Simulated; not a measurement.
**216-atom supercell of rutile SiO2**

What do PBEsol, HSE06 and r²SCAN give for the perfect crystal in this cell, and at what cost?

All numbers are computed with an electronic-structure code (PAW, plane waves).

## (1) Starting point

216 atoms (72 Si, 144 O); a = 12.583 Å, b = 12.583 Å, c = 10.714 Å, α = 90.00°, β = 90.00°, γ = 90.00°.

Plan of the steps: (2) PBEsol single point at the Γ point alone, on 1 × data-centre GPU with 8 threads; (3) HSE06 single point at the Γ point alone, on 1 × data-centre GPU with 8 threads; (4) r²SCAN single point at the Γ point alone, on 1 × data-centre GPU with 8 threads.

## (2) PBEsol on the given atoms

Contents of in.yaml:

```yaml
crystal:
  lattice:
    - [12.583040, 0.000000, 0.000000]
    - [0.000000, 12.583040, 0.000000]
    - [0.000000, 0.000000, 10.714191]
  atoms:
    - { symbol: Si, position: [0.000000, 0.000000, 0.000000] }
    - { symbol: Si, position: [0.000000, 0.000000, 0.250000] }
    - { symbol: Si, position: [0.000000, 0.000000, 0.500000] }
    - { symbol: Si, position: [0.000000, 0.000000, 0.750000] }
    - { symbol: Si, position: [0.000000, 0.333333, 0.000000] }
    - { symbol: Si, position: [0.000000, 0.333333, 0.250000] }
    - { symbol: Si, position: [0.000000, 0.333333, 0.500000] }
    - { symbol: Si, position: [0.000000, 0.333333, 0.750000] }
    - { symbol: Si, position: [0.000000, 0.666667, 0.000000] }
    - { symbol: Si, position: [0.000000, 0.666667, 0.250000] }
    - { symbol: Si, position: [0.000000, 0.666667, 0.500000] }
    - { symbol: Si, position: [0.000000, 0.666667, 0.750000] }
    - { symbol: Si, position: [0.333333, 0.000000, 0.000000] }
    - { symbol: Si, position: [0.333333, 0.000000, 0.250000] }
    - { symbol: Si, position: [0.333333, 0.000000, 0.500000] }
    - { symbol: Si, position: [0.333333, 0.000000, 0.750000] }
    - { symbol: Si, position: [0.333333, 0.333333, 0.000000] }
    - { symbol: Si, position: [0.333333, 0.333333, 0.250000] }
    - { symbol: Si, position: [0.333333, 0.333333, 0.500000] }
    - { symbol: Si, position: [0.333333, 0.333333, 0.750000] }
    - { symbol: Si, position: [0.333333, 0.666667, 0.000000] }
    - { symbol: Si, position: [0.333333, 0.666667, 0.250000] }
    - { symbol: Si, position: [0.333333, 0.666667, 0.500000] }
    - { symbol: Si, position: [0.333333, 0.666667, 0.750000] }
    - { symbol: Si, position: [0.666667, 0.000000, 0.000000] }
    - { symbol: Si, position: [0.666667, 0.000000, 0.250000] }
    - { symbol: Si, position: [0.666667, 0.000000, 0.500000] }
    - { symbol: Si, position: [0.666667, 0.000000, 0.750000] }
    - { symbol: Si, position: [0.666667, 0.333333, 0.000000] }
    - { symbol: Si, position: [0.666667, 0.333333, 0.250000] }
    - { symbol: Si, position: [0.666667, 0.333333, 0.500000] }
    - { symbol: Si, position: [0.666667, 0.333333, 0.750000] }
    - { symbol: Si, position: [0.666667, 0.666667, 0.000000] }
    - { symbol: Si, position: [0.666667, 0.666667, 0.250000] }
    - { symbol: Si, position: [0.666667, 0.666667, 0.500000] }
    - { symbol: Si, position: [0.666667, 0.666667, 0.750000] }
    - { symbol: Si, position: [0.166667, 0.166667, 0.125000] }
    - { symbol: Si, position: [0.166667, 0.166667, 0.375000] }
    - { symbol: Si, position: [0.166667, 0.166667, 0.625000] }
    - { symbol: Si, position: [0.166667, 0.166667, 0.875000] }
    - { symbol: Si, position: [0.166667, 0.500000, 0.125000] }
    - { symbol: Si, position: [0.166667, 0.500000, 0.375000] }
    - { symbol: Si, position: [0.166667, 0.500000, 0.625000] }
    - { symbol: Si, position: [0.166667, 0.500000, 0.875000] }
    - { symbol: Si, position: [0.166667, 0.833333, 0.125000] }
    - { symbol: Si, position: [0.166667, 0.833333, 0.375000] }
    - { symbol: Si, position: [0.166667, 0.833333, 0.625000] }
    - { symbol: Si, position: [0.166667, 0.833333, 0.875000] }
    - { symbol: Si, position: [0.500000, 0.166667, 0.125000] }
    - { symbol: Si, position: [0.500000, 0.166667, 0.375000] }
    - { symbol: Si, position: [0.500000, 0.166667, 0.625000] }
    - { symbol: Si, position: [0.500000, 0.166667, 0.875000] }
    - { symbol: Si, position: [0.500000, 0.500000, 0.125000] }
    - { symbol: Si, position: [0.500000, 0.500000, 0.375000] }
    - { symbol: Si, position: [0.500000, 0.500000, 0.625000] }
    - { symbol: Si, position: [0.500000, 0.500000, 0.875000] }
    - { symbol: Si, position: [0.500000, 0.833333, 0.125000] }
    - { symbol: Si, position: [0.500000, 0.833333, 0.375000] }
    - { symbol: Si, position: [0.500000, 0.833333, 0.625000] }
    - { symbol: Si, position: [0.500000, 0.833333, 0.875000] }
    - { symbol: Si, position: [0.833333, 0.166667, 0.125000] }
    - { symbol: Si, position: [0.833333, 0.166667, 0.375000] }
    - { symbol: Si, position: [0.833333, 0.166667, 0.625000] }
    - { symbol: Si, position: [0.833333, 0.166667, 0.875000] }
    - { symbol: Si, position: [0.833333, 0.500000, 0.125000] }
    - { symbol: Si, position: [0.833333, 0.500000, 0.375000] }
    - { symbol: Si, position: [0.833333, 0.500000, 0.625000] }
    - { symbol: Si, position: [0.833333, 0.500000, 0.875000] }
    - { symbol: Si, position: [0.833333, 0.833333, 0.125000] }
    - { symbol: Si, position: [0.833333, 0.833333, 0.375000] }
    - { symbol: Si, position: [0.833333, 0.833333, 0.625000] }
    - { symbol: Si, position: [0.833333, 0.833333, 0.875000] }
    - { symbol: O, position: [0.102013, 0.102013, 0.000000] }
    - { symbol: O, position: [0.102013, 0.102013, 0.250000] }
    - { symbol: O, position: [0.102013, 0.102013, 0.500000] }
    - { symbol: O, position: [0.102013, 0.102013, 0.750000] }
    - { symbol: O, position: [0.102013, 0.435346, 0.000000] }
    - { symbol: O, position: [0.102013, 0.435346, 0.250000] }
    - { symbol: O, position: [0.102013, 0.435346, 0.500000] }
    - { symbol: O, position: [0.102013, 0.435346, 0.750000] }
    - { symbol: O, position: [0.102013, 0.768679, 0.000000] }
    - { symbol: O, position: [0.102013, 0.768679, 0.250000] }
    - { symbol: O, position: [0.102013, 0.768679, 0.500000] }
    - { symbol: O, position: [0.102013, 0.768679, 0.750000] }
    - { symbol: O, position: [0.435346, 0.102013, 0.000000] }
    - { symbol: O, position: [0.435346, 0.102013, 0.250000] }
    - { symbol: O, position: [0.435346, 0.102013, 0.500000] }
    - { symbol: O, position: [0.435346, 0.102013, 0.750000] }
    - { symbol: O, position: [0.435346, 0.435346, 0.000000] }
    - { symbol: O, position: [0.435346, 0.435346, 0.250000] }
    - { symbol: O, position: [0.435346, 0.435346, 0.500000] }
    - { symbol: O, position: [0.435346, 0.435346, 0.750000] }
    - { symbol: O, position: [0.435346, 0.768679, 0.000000] }
    - { symbol: O, position: [0.435346, 0.768679, 0.250000] }
    - { symbol: O, position: [0.435346, 0.768679, 0.500000] }
    - { symbol: O, position: [0.435346, 0.768679, 0.750000] }
    - { symbol: O, position: [0.768679, 0.102013, 0.000000] }
    - { symbol: O, position: [0.768679, 0.102013, 0.250000] }
    - { symbol: O, position: [0.768679, 0.102013, 0.500000] }
    - { symbol: O, position: [0.768679, 0.102013, 0.750000] }
    - { symbol: O, position: [0.768679, 0.435346, 0.000000] }
    - { symbol: O, position: [0.768679, 0.435346, 0.250000] }
    - { symbol: O, position: [0.768679, 0.435346, 0.500000] }
    - { symbol: O, position: [0.768679, 0.435346, 0.750000] }
    - { symbol: O, position: [0.768679, 0.768679, 0.000000] }
    - { symbol: O, position: [0.768679, 0.768679, 0.250000] }
    - { symbol: O, position: [0.768679, 0.768679, 0.500000] }
    - { symbol: O, position: [0.768679, 0.768679, 0.750000] }
    - { symbol: O, position: [0.231320, 0.231320, 0.000000] }
    - { symbol: O, position: [0.231320, 0.231320, 0.250000] }
    - { symbol: O, position: [0.231320, 0.231320, 0.500000] }
    - { symbol: O, position: [0.231320, 0.231320, 0.750000] }
    - { symbol: O, position: [0.231320, 0.564654, 0.000000] }
    - { symbol: O, position: [0.231320, 0.564654, 0.250000] }
    - { symbol: O, position: [0.231320, 0.564654, 0.500000] }
    - { symbol: O, position: [0.231320, 0.564654, 0.750000] }
    - { symbol: O, position: [0.231320, 0.897987, 0.000000] }
    - { symbol: O, position: [0.231320, 0.897987, 0.250000] }
    - { symbol: O, position: [0.231320, 0.897987, 0.500000] }
    - { symbol: O, position: [0.231320, 0.897987, 0.750000] }
    - { symbol: O, position: [0.564654, 0.231320, 0.000000] }
    - { symbol: O, position: [0.564654, 0.231320, 0.250000] }
    - { symbol: O, position: [0.564654, 0.231320, 0.500000] }
    - { symbol: O, position: [0.564654, 0.231320, 0.750000] }
    - { symbol: O, position: [0.564654, 0.564654, 0.000000] }
    - { symbol: O, position: [0.564654, 0.564654, 0.250000] }
    - { symbol: O, position: [0.564654, 0.564654, 0.500000] }
    - { symbol: O, position: [0.564654, 0.564654, 0.750000] }
    - { symbol: O, position: [0.564654, 0.897987, 0.000000] }
    - { symbol: O, position: [0.564654, 0.897987, 0.250000] }
    - { symbol: O, position: [0.564654, 0.897987, 0.500000] }
    - { symbol: O, position: [0.564654, 0.897987, 0.750000] }
    - { symbol: O, position: [0.897987, 0.231320, 0.000000] }
    - { symbol: O, position: [0.897987, 0.231320, 0.250000] }
    - { symbol: O, position: [0.897987, 0.231320, 0.500000] }
    - { symbol: O, position: [0.897987, 0.231320, 0.750000] }
    - { symbol: O, position: [0.897987, 0.564654, 0.000000] }
    - { symbol: O, position: [0.897987, 0.564654, 0.250000] }
    - { symbol: O, position: [0.897987, 0.564654, 0.500000] }
    - { symbol: O, position: [0.897987, 0.564654, 0.750000] }
    - { symbol: O, position: [0.897987, 0.897987, 0.000000] }
    - { symbol: O, position: [0.897987, 0.897987, 0.250000] }
    - { symbol: O, position: [0.897987, 0.897987, 0.500000] }
    - { symbol: O, position: [0.897987, 0.897987, 0.750000] }
    - { symbol: O, position: [0.064654, 0.268679, 0.125000] }
    - { symbol: O, position: [0.064654, 0.268679, 0.375000] }
    - { symbol: O, position: [0.064654, 0.268679, 0.625000] }
    - { symbol: O, position: [0.064654, 0.268679, 0.875000] }
    - { symbol: O, position: [0.064654, 0.602013, 0.125000] }
    - { symbol: O, position: [0.064654, 0.602013, 0.375000] }
    - { symbol: O, position: [0.064654, 0.602013, 0.625000] }
    - { symbol: O, position: [0.064654, 0.602013, 0.875000] }
    - { symbol: O, position: [0.064654, 0.935346, 0.125000] }
    - { symbol: O, position: [0.064654, 0.935346, 0.375000] }
    - { symbol: O, position: [0.064654, 0.935346, 0.625000] }
    - { symbol: O, position: [0.064654, 0.935346, 0.875000] }
    - { symbol: O, position: [0.397987, 0.268679, 0.125000] }
    - { symbol: O, position: [0.397987, 0.268679, 0.375000] }
    - { symbol: O, position: [0.397987, 0.268679, 0.625000] }
    - { symbol: O, position: [0.397987, 0.268679, 0.875000] }
    - { symbol: O, position: [0.397987, 0.602013, 0.125000] }
    - { symbol: O, position: [0.397987, 0.602013, 0.375000] }
    - { symbol: O, position: [0.397987, 0.602013, 0.625000] }
    - { symbol: O, position: [0.397987, 0.602013, 0.875000] }
    - { symbol: O, position: [0.397987, 0.935346, 0.125000] }
    - { symbol: O, position: [0.397987, 0.935346, 0.375000] }
    - { symbol: O, position: [0.397987, 0.935346, 0.625000] }
    - { symbol: O, position: [0.397987, 0.935346, 0.875000] }
    - { symbol: O, position: [0.731320, 0.268679, 0.125000] }
    - { symbol: O, position: [0.731320, 0.268679, 0.375000] }
    - { symbol: O, position: [0.731320, 0.268679, 0.625000] }
    - { symbol: O, position: [0.731320, 0.268679, 0.875000] }
    - { symbol: O, position: [0.731320, 0.602013, 0.125000] }
    - { symbol: O, position: [0.731320, 0.602013, 0.375000] }
    - { symbol: O, position: [0.731320, 0.602013, 0.625000] }
    - { symbol: O, position: [0.731320, 0.602013, 0.875000] }
    - { symbol: O, position: [0.731320, 0.935346, 0.125000] }
    - { symbol: O, position: [0.731320, 0.935346, 0.375000] }
    - { symbol: O, position: [0.731320, 0.935346, 0.625000] }
    - { symbol: O, position: [0.731320, 0.935346, 0.875000] }
    - { symbol: O, position: [0.268679, 0.064654, 0.125000] }
    - { symbol: O, position: [0.268679, 0.064654, 0.375000] }
    - { symbol: O, position: [0.268679, 0.064654, 0.625000] }
    - { symbol: O, position: [0.268679, 0.064654, 0.875000] }
    - { symbol: O, position: [0.268679, 0.397987, 0.125000] }
    - { symbol: O, position: [0.268679, 0.397987, 0.375000] }
    - { symbol: O, position: [0.268679, 0.397987, 0.625000] }
    - { symbol: O, position: [0.268679, 0.397987, 0.875000] }
    - { symbol: O, position: [0.268679, 0.731320, 0.125000] }
    - { symbol: O, position: [0.268679, 0.731320, 0.375000] }
    - { symbol: O, position: [0.268679, 0.731320, 0.625000] }
    - { symbol: O, position: [0.268679, 0.731320, 0.875000] }
    - { symbol: O, position: [0.602013, 0.064654, 0.125000] }
    - { symbol: O, position: [0.602013, 0.064654, 0.375000] }
    - { symbol: O, position: [0.602013, 0.064654, 0.625000] }
    - { symbol: O, position: [0.602013, 0.064654, 0.875000] }
    - { symbol: O, position: [0.602013, 0.397987, 0.125000] }
    - { symbol: O, position: [0.602013, 0.397987, 0.375000] }
    - { symbol: O, position: [0.602013, 0.397987, 0.625000] }
    - { symbol: O, position: [0.602013, 0.397987, 0.875000] }
    - { symbol: O, position: [0.602013, 0.731320, 0.125000] }
    - { symbol: O, position: [0.602013, 0.731320, 0.375000] }
    - { symbol: O, position: [0.602013, 0.731320, 0.625000] }
    - { symbol: O, position: [0.602013, 0.731320, 0.875000] }
    - { symbol: O, position: [0.935346, 0.064654, 0.125000] }
    - { symbol: O, position: [0.935346, 0.064654, 0.375000] }
    - { symbol: O, position: [0.935346, 0.064654, 0.625000] }
    - { symbol: O, position: [0.935346, 0.064654, 0.875000] }
    - { symbol: O, position: [0.935346, 0.397987, 0.125000] }
    - { symbol: O, position: [0.935346, 0.397987, 0.375000] }
    - { symbol: O, position: [0.935346, 0.397987, 0.625000] }
    - { symbol: O, position: [0.935346, 0.397987, 0.875000] }
    - { symbol: O, position: [0.935346, 0.731320, 0.125000] }
    - { symbol: O, position: [0.935346, 0.731320, 0.375000] }
    - { symbol: O, position: [0.935346, 0.731320, 0.625000] }
    - { symbol: O, position: [0.935346, 0.731320, 0.875000] }
kpoints:
  mp_grid: { grid: [1, 1, 1] }
hamiltonian:
  xc: pbesol
scf:
  occupations: { method: fermi_dirac, width: 0.01 }
output:
  forces: true
  eigenvalues: true
  stress: true
  populations: true
  eigenstates: { kpoints: [[0, 0, 0]], e_range: [-6.0, 6.0], localisation: true }
```

The log of this run was not kept. Its report gave:

```
                   item             value
            plane waves             33151
               k points                 1
                  bands               792
              electrons              1152
         SCF iterations                 7
       free energy (eV)      -125740.9576
E at zero smearing (eV)      -125740.9576
      Fermi energy (eV)            12.999
   largest force (eV/Å)  0.003 on atom 73
         pressure (GPa)              0.00
```

It took 7.4 s on 1 × data-centre GPU with 8 threads, shared host; peak host memory 2.4 GiB.

At the Γ point alone the filled levels end at 10.323 eV and the empty ones begin at 15.675 eV, a spacing of 5.35 eV.

Frontier states and how far they spread:

```
level (eV)  spin  filling  atoms sharing it  main element  its share  largest atom
      0.00  both     2.00             147.3             O       0.99             –
      5.35  both     0.00             200.2             O       0.53             –
```

(Continued in part 2 of 3.)
